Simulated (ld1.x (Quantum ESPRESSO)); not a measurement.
**Rb: generating and testing a PAW potential**

Task: generate the file, and judge it by its errors in other configurations, its logarithmic derivatives, its ghosts and its cutoff.

The numbers are computed with ld1.x (Quantum ESPRESSO) 7.5 (PBEsol, scalar-relativistic, spin-unpolarised reference atom).

## (1) The atom and the settings

Typed settings, in words:

| Property | Result |
| --- | --- |
| element | rubidium (Rb, Z = 37) |
| type | PAW |
| frozen core | [Ar] 3d10 |
| valence charge | 9 |
| reference configuration | 4s2 4p6 5s1 5p0 |
| partial waves | 4s (bound): rcut 2.25, rcutus 2.45 bohr; 5s (bound): rcut 2.25, rcutus 2.45 bohr; 4p (bound): rcut 2.50, rcutus 3.40 bohr; 5p (bound, empty): rcut 2.50, rcutus 3.40 bohr; 4d channel at -0.15 Ry: rcut 2.70, rcutus 3.35 bohr |
| local potential | all-electron potential smoothed inside 2.25 bohr (lloc = -1) |
| core correction | Bessel-smoothed model core inside 1.55 bohr |
| augmentation charge | BESSEL, radius 2.50 bohr |

The nodes and maxima of the atom's own shells, from an earlier all-electron run, set the scale for the radii.

All-electron outer shells of the reference configuration (PBEsol, scalar-relativistic, ld1.x):

| shell | level (eV) | outermost node (bohr) | outermost maximum (bohr) |
| --- | --- | --- | --- |
| 3p | -224.65 | 0.19 | 0.44 |
| 3d | -103.99 | – | 0.39 |
| 4s | -31.91 | 0.62 | 1.25 |
| 4p | -15.98 | 0.64 | 1.42 |
| 5s | -2.22 | 1.79 | 4.43 |
| 5p | -0.74 | 2.20 | 6.14 |

## (2) The generation run

File Rb.in:

```
 &input
   title='Rb', zed=37., rel=1, dft='PBESOL', iswitch=3,
   config='[Kr] 4d-2 5s1 5p0',
   nld=3, rlderiv=3.70, eminld=-4.0, emaxld=5.0, deld=0.02
 /
 &inputp
   pseudotype=3, lpaw=.true., tm=.true., lloc=-1, rcloc=2.25,
   nlcc=.true., new_core_ps=.true., rcore=1.55,
   which_augfun='BESSEL', rmatch_augfun=2.50,
   file_pseudopw='Rb.UPF', file_wfcaegen='ae.wfc', file_wfcncgen='nc.wfc', file_beta='beta', file_chi='chi', file_wfcusgen='us.wfc'
 /
5
4S  1  0   2.00   0.00  2.25  2.45  0.0
5S  2  0   1.00   0.00  2.25  2.45  0.0
4P  2  1   6.00   0.00  2.50  3.40  0.0
5P  3  1   0.00   0.00  2.50  3.40  0.0
4D  3  2  -2.00  -0.15  2.70  3.35  0.0
 &test
   configts(1)='4s2 4p6 5s1 5p0'
 /
```

Launch:

```bash
$ ld1.x < Rb.in > Rb.out
```

Output in Rb.out (without the banner and most projector matrices):

```text
     Program LD1 v.7.5

     !!!!!!!!!!!!!!!!!!! WARNING !!!!!!!!!!!!!!!!!!!!!!!
     Message from routine ld1_readin:
     US requires at least two energies per channel 4D
     !!!!!!!!!!!!!!!!!!!!!!!!!!!!!!!!!!!!!!!!!!!!!!!!!!!
     --------------------------- All-electron run ----------------------------

     Rb
     scalar relativistic calculation

     atomic number is 37.00
     dft =PBESOL   lsd =0 sic =0 latt =0  beta=0.20 tr2=1.0E-14
     Exchange-correlation= PBESOL
                           (   1   4  10   8   0   0   0)
     mesh =1219 r(mesh) = 100.89517 a.u. xmin = -7.00 dx = 0.01250
     1 Ry =  13.60569312 eV, c = 137.03599908

     n l     nl                  e(Ry)          e(Ha)          e(eV)
     1 0     1S 1( 2.00)     -1104.1761      -552.0880    -15023.0808
     2 0     2S 1( 2.00)      -147.5052       -73.7526     -2006.9111
     2 1     2P 1( 6.00)      -130.7933       -65.3966     -1779.5330
     3 0     3S 1( 2.00)       -21.8699       -10.9349      -297.5545
     3 1     3P 1( 6.00)       -16.5117        -8.2559      -224.6534
     4 0     4S 1( 2.00)        -2.3450        -1.1725       -31.9055
     4 1     4P 1( 6.00)        -1.1744        -0.5872       -15.9783
     3 2     3D 1(10.00)        -7.6431        -3.8216      -103.9899
     5 0     5S 1( 1.00)        -0.1633        -0.0817        -2.2222
     5 1     5P 1( 0.00)        -0.0542        -0.0271        -0.7372

     final scf error:  4.3E-15 reached in  36 iterations

     Etot =   -5958.688803 Ry,   -2979.344401 Ha,  -81072.091264 eV

     Ekin =    6102.143159 Ry,    3051.071580 Ha,   83023.887220 eV
     Encl =  -14364.473601 Ry,   -7182.236801 Ha, -195438.619689 eV
     Eh   =    2501.207354 Ry,    1250.603677 Ha,   34030.659695 eV
     Exc  =    -197.565715 Ry,     -98.782857 Ha,   -2688.018490 eV

     normalization and overlap integrals

     s(1S/1S) =  1.000000  <r> =   0.0403  <r2> =    0.0022  r(max) =   0.0264
     s(2S/2S) =  1.000000  <r> =   0.1779  <r2> =    0.0373  r(max) =   0.1498
     s(2P/2P) =  1.000000  <r> =   0.1552  <r2> =    0.0294  r(max) =   0.1196
     s(3S/3S) =  1.000000  <r> =   0.5110  <r2> =    0.2999  r(max) =   0.4500
     s(3P/3P) =  1.000000  <r> =   0.5191  <r2> =    0.3150  r(max) =   0.4444
     s(4S/4S) =  1.000000  <r> =   1.4551  <r2> =    2.4163  r(max) =   1.2543
     s(4P/4P) =  1.000000  <r> =   1.7257  <r2> =    3.4616  r(max) =   1.4213
     s(3D/3D) =  1.000000  <r> =   0.5255  <r2> =    0.3385  r(max) =   0.3922
     s(5S/5S) =  1.000000  <r> =   5.2495  <r2> =   31.6614  r(max) =   4.4330
     s(5P/5P) =  1.000000  <r> =   7.5310  <r2> =   65.6566  r(max) =   6.1354

     ------------------------ End of All-electron run ------------------------

     --------------------- Generating PAW atomic setup --------------------

      Generating local potential from pseudized AE potential:
      Matching radius rcloc =   2.2500

      Local pseudo, rcloc= 2.257 Estimated cut-off energy=     4.89 Ry

      Computing core charge for nlcc:

       r > 1.55 : true rho core
      Core charge pseudized with two Bessel functions
      Integrated core pseudo-charge :   1.65
      Wfc-us  4S rcutus= 2.433  Estimated cut-off energy=     9.24 Ry
      Wfc-us  5S rcutus= 2.433  Estimated cut-off energy=    18.81 Ry
      Wfc-us  4P rcutus= 3.367  Estimated cut-off energy=     7.66 Ry
      Wfc-us  5P rcutus= 3.367  Estimated cut-off energy=    14.47 Ry
      Wfc-us  4D rcutus= 3.367  Estimated cut-off energy=     9.34 Ry

     Required augmentation: BESSEL   radius:    2.500000
     Suggested rho cutoff for augmentation:  15.56 Ry

     Estimated PAW energy = -236.086456 Ryd

     The PAW screened D coefficients
     1.78839     1.03463     0.00000     0.00000     0.00000
     1.03463     0.38455     0.00000     0.00000     0.00000
     0.00000     0.00000    -0.73574     0.21954     0.00000
     0.00000     0.00000     0.21954     0.07818     0.00000
     0.00000     0.00000     0.00000     0.00000    -0.01624

     The PAW descreened D coefficients (US)
     1.54708     0.48619     0.00000     0.00000     0.00000
     0.48619     0.07654     0.00000     0.00000     0.00000
     0.00000     0.00000     1.99721    -0.34718     0.00000
     0.00000     0.00000    -0.34718    -0.61938     0.00000
     0.00000     0.00000     0.00000     0.00000     0.12337

     ------------------- End of pseudopotential generation -------------------

     [... the all-electron block is printed once more ...]


     Computing logarithmic derivative in   3.69822
     Computing logarithmic derivative in   3.69822
     Computing the partial wave expansion
     R is outside the sphere for l=    0 j= 0.00
     R is outside the sphere for l=    0 j= 0.00
     R is outside the sphere for l=    1 j= 0.00
     R is outside the sphere for l=    1 j= 0.00
     R is outside the sphere for l=    2 j= 0.00

     ---------------------- Testing the pseudopotential ----------------------

     Rb
     scalar relativistic calculation

     atomic number is 37.00   valence charge is  9.00
     dft = SLA  PW   PSX  PSC   lsd =0 sic =0 latt =0  beta=0.20 tr2=1.0E-14
     mesh =1219 r(mesh) = 100.89517 xmin = -7.00 dx = 0.01250

     n l     nl             e AE (Ry)        e PS (Ry)    De AE-PS (Ry)
     1 0     4S   1( 2.00)       -2.34501       -2.34501       -0.00001
     2 1     4P   1( 6.00)       -1.17438       -1.17438       -0.00001
     2 0     5S   1( 1.00)       -0.16333       -0.16332       -0.00000
     3 1     5P   1( 0.00)       -0.05418       -0.05418       -0.00000

     eps = 6.4E-15  iter =  7

     Etot =   -5958.688803 Ry,   -2979.344401 Ha,  -81072.091264 eV
     Etotps =  -236.086448 Ry,    -118.043224 Ha,   -3212.119760 eV

     Ekin =      75.720507 Ry,      37.860253 Ha,    1030.229978 eV
     Encl =    -152.865813 Ry,     -76.432907 Ha,   -2079.845347 eV
     Ehrt =      38.624590 Ry,      19.312295 Ha,     525.514319 eV
     Ecxc =    -197.565731 Ry,     -98.782866 Ha,   -2688.018710 eV
     (Ecc =      -1.698520 Ry,      -0.849260 Ha,     -23.109541 eV)

     ---------------------- End of pseudopotential test ----------------------
```

It took 4 s on 1 thread of Intel Xeon 6975P-C, shared host. This counts the later configuration tests of the new file too.

All-electron and pseudo partial waves u(r) = r·R(r), from the program's wave files:

| r (bohr) | 5s AE | 5s PS |
| --- | --- | --- |
| 0.170 | -0.0443 | -0.1403 |
| 0.340 | 0.1105 | -0.2630 |
| 0.510 | 0.0670 | -0.3535 |
| 0.680 | -0.0547 | -0.4030 |
| 0.850 | -0.1513 | -0.4089 |
| 1.020 | -0.1960 | -0.3757 |
| 1.190 | -0.1938 | -0.3122 |
| 1.360 | -0.1581 | -0.2300 |
| 1.530 | -0.1019 | -0.1404 |
| 1.700 | -0.0356 | -0.0525 |
| 1.870 | 0.0336 | 0.0284 |
| 2.040 | 0.1010 | 0.1003 |
| 2.210 | 0.1637 | 0.1638 |
| 2.380 | 0.2203 | 0.2203 |
| 2.550 | 0.2702 | 0.2702 |
| 2.720 | 0.3134 | 0.3134 |
| 2.890 | 0.3501 | 0.3501 |
| 3.060 | 0.3808 | 0.3808 |
| 3.230 | 0.4060 | 0.4060 |
| 3.400 | 0.4264 | 0.4264 |
| 3.570 | 0.4425 | 0.4425 |
| 3.740 | 0.4548 | 0.4548 |
| 3.910 | 0.4638 | 0.4638 |
| 4.080 | 0.4699 | 0.4699 |
| 4.250 | 0.4733 | 0.4733 |
| 4.420 | 0.4743 | 0.4743 |

## (3) Transferability test

File Rb.test.in:

```
 &input
   title='Rb', zed=37., rel=1, dft='PBESOL', iswitch=2,
   config='[Kr] 4d-2 5s1 5p0'
 /
 &test
   file_pseudo='Rb.UPF', nconf=6,
   configts(1)='4s2 4p6 5s1 5p0',
   configts(2)='4s2 4p6 5s0 5p0',
   configts(3)='4s2 4p6 5s0.5 5p0',
   configts(4)='4s2 4p6 5s0 5p1',
   configts(5)='4s1 4p6 5s1 5p0',
   configts(6)='4s2 4p5 5s1 5p0'
 /
```

Launch:

```bash
$ ld1.x < Rb.test.in > Rb.test.out
```

Rb.test.out, the pseudopotential blocks, each with the warnings that came before it:

```text
     ---------------------- Testing the pseudopotential ----------------------

     Rb
     scalar relativistic calculation

     atomic number is 37.00   valence charge is  9.00
     dft =SLA  PW   PSX  PSC   lsd =0 sic =0 latt =0  beta=0.20 tr2=1.0E-14
     mesh =1219 r(mesh) = 100.89517 xmin = -7.00 dx = 0.01250

     n l     nl             e AE (Ry)        e PS (Ry)    De AE-PS (Ry)
     1 0     4S   1( 2.00)       -2.34501       -2.34501       -0.00001
     2 1     4P   1( 6.00)       -1.17438       -1.17438       -0.00001
     2 0     5S   1( 1.00)       -0.16333       -0.16332       -0.00000
     3 1     5P   1( 0.00)       -0.05418       -0.05418       -0.00000

     eps = 5.6E-15  iter =  9

     Etot =   -5958.688803 Ry,   -2979.344401 Ha,  -81072.091263 eV
     Etotps =  -236.086449 Ry,    -118.043225 Ha,   -3212.119777 eV

     Ekin =      75.720480 Ry,      37.860240 Ha,    1030.229610 eV
     Encl =    -152.865787 Ry,     -76.432894 Ha,   -2079.844987 eV
     Ehrt =      38.624588 Ry,      19.312294 Ha,     525.514291 eV
     Ecxc =    -197.565730 Ry,     -98.782865 Ha,   -2688.018691 eV
     (Ecc =      -1.698520 Ry,      -0.849260 Ha,     -23.109541 eV)

     ---------------------- End of pseudopotential test ----------------------

     ---------------------- Testing the pseudopotential ----------------------

     Rb
     scalar relativistic calculation

     atomic number is 37.00   valence charge is  9.00
     dft =SLA  PW   PSX  PSC   lsd =0 sic =0 latt =0  beta=0.20 tr2=1.0E-14
     mesh =1219 r(mesh) = 100.89517 xmin = -7.00 dx = 0.01250

     n l     nl             e AE (Ry)        e PS (Ry)    De AE-PS (Ry)
     1 0     4S   1( 2.00)       -2.76499       -2.76369       -0.00130
     2 1     4P   1( 6.00)       -1.59061       -1.58951       -0.00111
     2 0     5S   1( 0.00)       -0.43469       -0.43476        0.00007
     3 1     5P   1( 0.00)       -0.25811       -0.26603        0.00792  !

     eps = 9.5E-15  iter = 48

     Etot =   -5958.389741 Ry,   -2979.194870 Ha,  -81068.022321 eV
     Etotps =  -235.787389 Ry,    -117.893694 Ha,   -3208.050854 eV
     dEtot_ae =       0.299062 Ry
     dEtot_ps =       0.299060 Ry,   Delta E=       0.000001 Ry

     Ekin =      75.515696 Ry,      37.757848 Ha,    1027.443386 eV
     Encl =    -149.033726 Ry,     -74.516863 Ha,   -2027.707139 eV
     Ehrt =      35.101216 Ry,      17.550608 Ha,     477.576367 eV
     Ecxc =    -197.370574 Ry,     -98.685287 Ha,   -2685.363468 eV
     (Ecc =      -1.698520 Ry,      -0.849260 Ha,     -23.109541 eV)

     ---------------------- End of pseudopotential test ----------------------

     ---------------------- Testing the pseudopotential ----------------------

     Rb
     scalar relativistic calculation

     atomic number is 37.00   valence charge is  9.00
     dft =SLA  PW   PSX  PSC   lsd =0 sic =0 latt =0  beta=0.20 tr2=1.0E-14
     mesh =1219 r(mesh) = 100.89517 xmin = -7.00 dx = 0.01250

     n l     nl             e AE (Ry)        e PS (Ry)    De AE-PS (Ry)
     1 0     4S   1( 2.00)       -2.54021       -2.53986       -0.00036
     2 1     4P   1( 6.00)       -1.36837       -1.36807       -0.00029
     2 0     5S   1( 0.50)       -0.29712       -0.29710       -0.00002
     3 1     5P   1( 0.00)       -0.16081       -0.16162        0.00081

     eps = 7.1E-15  iter = 57

     Etot =   -5958.574056 Ry,   -2979.287028 Ha,  -81070.530057 eV
     Etotps =  -235.971708 Ry,    -117.985854 Ha,   -3210.558646 eV
     dEtot_ae =       0.114747 Ry
     dEtot_ps =       0.114741 Ry,   Delta E=       0.000006 Ry

     Ekin =      75.631112 Ry,      37.815556 Ha,    1029.013703 eV
     Encl =    -151.076648 Ry,     -75.538324 Ha,   -2055.502517 eV
     Ehrt =      36.941225 Ry,      18.470612 Ha,     502.610967 eV
     Ecxc =    -197.467396 Ry,     -98.733698 Ha,   -2686.680798 eV
     (Ecc =      -1.698520 Ry,      -0.849260 Ha,     -23.109541 eV)

     ---------------------- End of pseudopotential test ----------------------

     ---------------------- Testing the pseudopotential ----------------------

     Rb
     scalar relativistic calculation

     atomic number is 37.00   valence charge is  9.00
     dft =SLA  PW   PSX  PSC   lsd =0 sic =0 latt =0  beta=0.20 tr2=1.0E-14
     mesh =1219 r(mesh) = 100.89517 xmin = -7.00 dx = 0.01250

     n l     nl             e AE (Ry)        e PS (Ry)    De AE-PS (Ry)
     1 0     4S   1( 2.00)       -2.45284       -2.43820       -0.01464  !
     2 1     4P   1( 6.00)       -1.27989       -1.26714       -0.01274  !
     2 0     5S   1( 0.00)       -0.20920       -0.20729       -0.00191
     3 1     5P   1( 1.00)       -0.09748       -0.09687       -0.00060

     eps = 8.1E-15  iter =165

     Etot =   -5958.579114 Ry,   -2979.289557 Ha,  -81070.598870 eV
     Etotps =  -235.977176 Ry,    -117.988588 Ha,   -3210.633040 eV
     dEtot_ae =       0.109689 Ry
     dEtot_ps =       0.109273 Ry,   Delta E=       0.000416 Ry

     Ekin =      76.127531 Ry,      38.063765 Ha,    1035.767820 eV
     Encl =    -152.385055 Ry,     -76.192527 Ha,   -2073.304291 eV
     Ehrt =      37.823584 Ry,      18.911792 Ha,     514.616078 eV
     Ecxc =    -197.543236 Ry,     -98.771618 Ha,   -2687.712648 eV
     (Ecc =      -1.698520 Ry,      -0.849260 Ha,     -23.109541 eV)

     ---------------------- End of pseudopotential test ----------------------

     BEWARE! Errors in PS-KS equations
     Warning: n=1, l=0 expected 0 nodes, found 1
     Warning: n=2, l=0 expected 1 nodes, found 2
     Warning: n=2, l=1 expected 0 nodes, found 1
     ---------------------- Testing the pseudopotential ----------------------

     Rb
     scalar relativistic calculation

     atomic number is 37.00   valence charge is  9.00
     dft =SLA  PW   PSX  PSC   lsd =0 sic =0 latt =0  beta=0.20 tr2=1.0E-14
     mesh =1219 r(mesh) = 100.89517 xmin = -7.00 dx = 0.01250

     n l     nl             e AE (Ry)        e PS (Ry)    De AE-PS (Ry)
     1 0     4S   1( 1.00)       -3.22497       -3.45951        0.23453  !
     2 1     4P   1( 6.00)       -2.00089       -2.16618        0.16529  !
     2 0     5S   1( 1.00)       -0.59808       -0.60907        0.01099  !
     3 1     5P   1( 0.00)       -0.38965       -0.38965        0.00000

     eps = 7.4E-16  iter =172

     Etot =   -5955.915003 Ry,   -2977.957501 Ha,  -81034.351792 eV
     Etotps =  -204.480955 Ry,    -102.240477 Ha,   -2782.105121 eV
     dEtot_ae =       2.773800 Ry
     dEtot_ps =      31.605494 Ry,   Delta E=     -28.831694 Ry

     Ekin =     -17.065634 Ry,      -8.532817 Ha,    -232.189776 eV
     Encl =       0.000000 Ry,       0.000000 Ha,       0.000000 eV
     Ehrt =       0.000000 Ry,       0.000000 Ha,       0.000000 eV
     Ecxc =    -187.415321 Ry,     -93.707661 Ha,   -2549.915345 eV
     (Ecc =      -1.698520 Ry,      -0.849260 Ha,     -23.109541 eV)

     ---------------------- End of pseudopotential test ----------------------

     ---------------------- Testing the pseudopotential ----------------------

     Rb
     scalar relativistic calculation

     atomic number is 37.00   valence charge is  9.00
     dft =SLA  PW   PSX  PSC   lsd =0 sic =0 latt =0  beta=0.20 tr2=1.0E-14
     mesh =1219 r(mesh) = 100.89517 xmin = -7.00 dx = 0.01250

     n l     nl             e AE (Ry)        e PS (Ry)    De AE-PS (Ry)
     1 0     4S   1( 2.00)       -3.17124       -3.33576        0.16452  !
     2 1     4P   1( 5.00)       -1.95658       -2.07620        0.11962  !
     2 0     5S   1( 1.00)       -0.59324       -0.59975        0.00651  !
     3 1     5P   1( 0.00)       -0.38784       -0.43694        0.04910  !

     eps = 5.4E-15  iter =110

     Etot =   -5957.134359 Ry,   -2978.567179 Ha,  -81050.941976 eV
     Etotps =  -234.462174 Ry,    -117.231087 Ha,   -3190.020395 eV
     dEtot_ae =       1.554444 Ry
     dEtot_ps =       1.624275 Ry,   Delta E=      -0.069831 Ry

     Ekin =      64.255922 Ry,      32.127961 Ha,     874.246361 eV
     Encl =    -133.578264 Ry,     -66.789132 Ha,   -1817.424865 eV
     Ehrt =      30.979284 Ry,      15.489642 Ha,     421.494630 eV
     Ecxc =    -196.119117 Ry,     -98.059559 Ha,   -2668.336522 eV
     (Ecc =      -1.698520 Ry,      -0.849260 Ha,     -23.109541 eV)

     ---------------------- End of pseudopotential test ----------------------
```

1 test gave no usable energy difference (4s1 4p6 5s1 5p0).

Excitation and ionisation energies from 4s2 4p6 5s1 5p0, with the error of the potential.

| valence configuration | charge | ΔE all-electron (eV) | error AE − PS (meV) |
| --- | --- | --- | --- |
| 4s2 4p6 5s0 5p0 | +1 | 4.069 | 0.0 |
| 4s2 4p6 5s0.5 5p0 | +0.5 | 1.561 | +0.1 |
| 4s2 4p6 5s0 5p1 | 0 | 1.492 | +5.7 |
| 4s2 4p5 5s1 5p0 | +1 | 21.149 | -950 |

## (4) Scattering by logarithmic derivatives

Taken from the files of the generation run. The phase is arctan(r·u′/u) with u = r·R, unwrapped, with energies in Ry. A pole is an energy at which the radial function vanishes at the test radius. The pseudo phase is shifted by a multiple of π to meet the all-electron one at the reference energy. Levels narrower than the energy grid can be missing from the poles. Left out: p, where the overlap operator is not positive , so their phases aren't trusted. The last column is the largest difference on the grid between −1 and +1 Ry.

| channel | radius (bohr) | reference (Ry) | poles AE | poles PS | window around the reference with phases within 0.05 rad (Ry) | largest difference near zero (rad) |
| --- | --- | --- | --- | --- | --- | --- |
| s | 3.70 | -0.16 | -2.33, 1.27 | -2.33, 1.28 | below 2.9 | 0.000 |
| d | 3.70 | -0.15 | 0.58, 3.50 | 0.58, 0.71 | below 0.1 | 3.062 |

Phases (rad) along the scan:

| E (Ry) | d AE | d PS | s AE | s PS |
| --- | --- | --- | --- | --- |
| -4.00 | 1.437 | 1.437 | 1.426 | 1.426 |
| -3.52 | 1.428 | 1.428 | 1.415 | 1.415 |
| -3.04 | 1.417 | 1.417 | 1.399 | 1.399 |
| -2.56 | 1.403 | 1.404 | 1.365 | 1.365 |
| -2.08 | 1.385 | 1.386 | -1.760 | -1.760 |
| -1.60 | 1.359 | 1.361 | -1.807 | -1.807 |
| -1.12 | 1.318 | 1.320 | -1.872 | -1.872 |
| -0.64 | 1.234 | 1.236 | -2.017 | -2.017 |
| -0.16 | 0.913 | 0.913 | -2.631 | -2.631 |
| 0.32 | -1.290 | -1.227 | -4.241 | -4.241 |
| 0.80 | -1.683 | -4.745 | -4.594 | -4.594 |
| 1.28 | -1.926 | -4.871 | -4.714 | -4.713 |
| 1.76 | -3.006 | -4.997 | -4.793 | -4.791 |
| 2.24 | -4.362 | -5.245 | -4.878 | -4.873 |
| 2.72 | -4.585 | -6.132 | -5.037 | -5.015 |
| 3.20 | -4.674 | -7.260 | -5.723 | -5.538 |
| 3.68 | -4.732 | -7.567 | -7.344 | -7.212 |
| 4.16 | -4.786 | -7.683 | -7.649 | -7.609 |
| 4.64 | -4.857 | -7.745 | -7.747 | -7.724 |

## (5) Plane-wave convergence, by spherical Bessel functions

This step uses the generator's waves and projectors in a separate script. Basis: spherical Bessel functions vanishing at 20 bohr, q² up to the cutoff; potential fixed at the reference.

No cutoffs are read. The overlap operator is not positive in p (lowest eigenvalue -3.628), so the test is not defined there. The ghost test is not conclusive.

## (6) Summary of results

```
                                                quantity                                            value
                                                 cutoffs                                   not determined
                                            bound ghosts                                   not determined
                            largest test error (AE − PS)  -950 meV, for 4s2 4p5 5s1 5p0 (1 test unsolved)
largest phase difference near zero energy, channels read                                        3.062 rad
         lowest eigenvalue of the overlap (Bessel basis)                                       -3.628 (p)
```

**Reading.** The overlap operator is not positive definite in p, so a plane-wave run would break down once the basis is large enough. By total energies transferability is poor: the largest error is 950 meV on 21.1 eV, for 4s2 4p5 5s1 5p0. Of the tests 1 gave no usable energy difference, which is a warning in itself. No cutoffs are read. Ghosts could not be judged. Of the channels read, d scatters worst near zero energy, by up to 3.06 rad. A step near π is an extra or missing state, not a misfit of shape. 
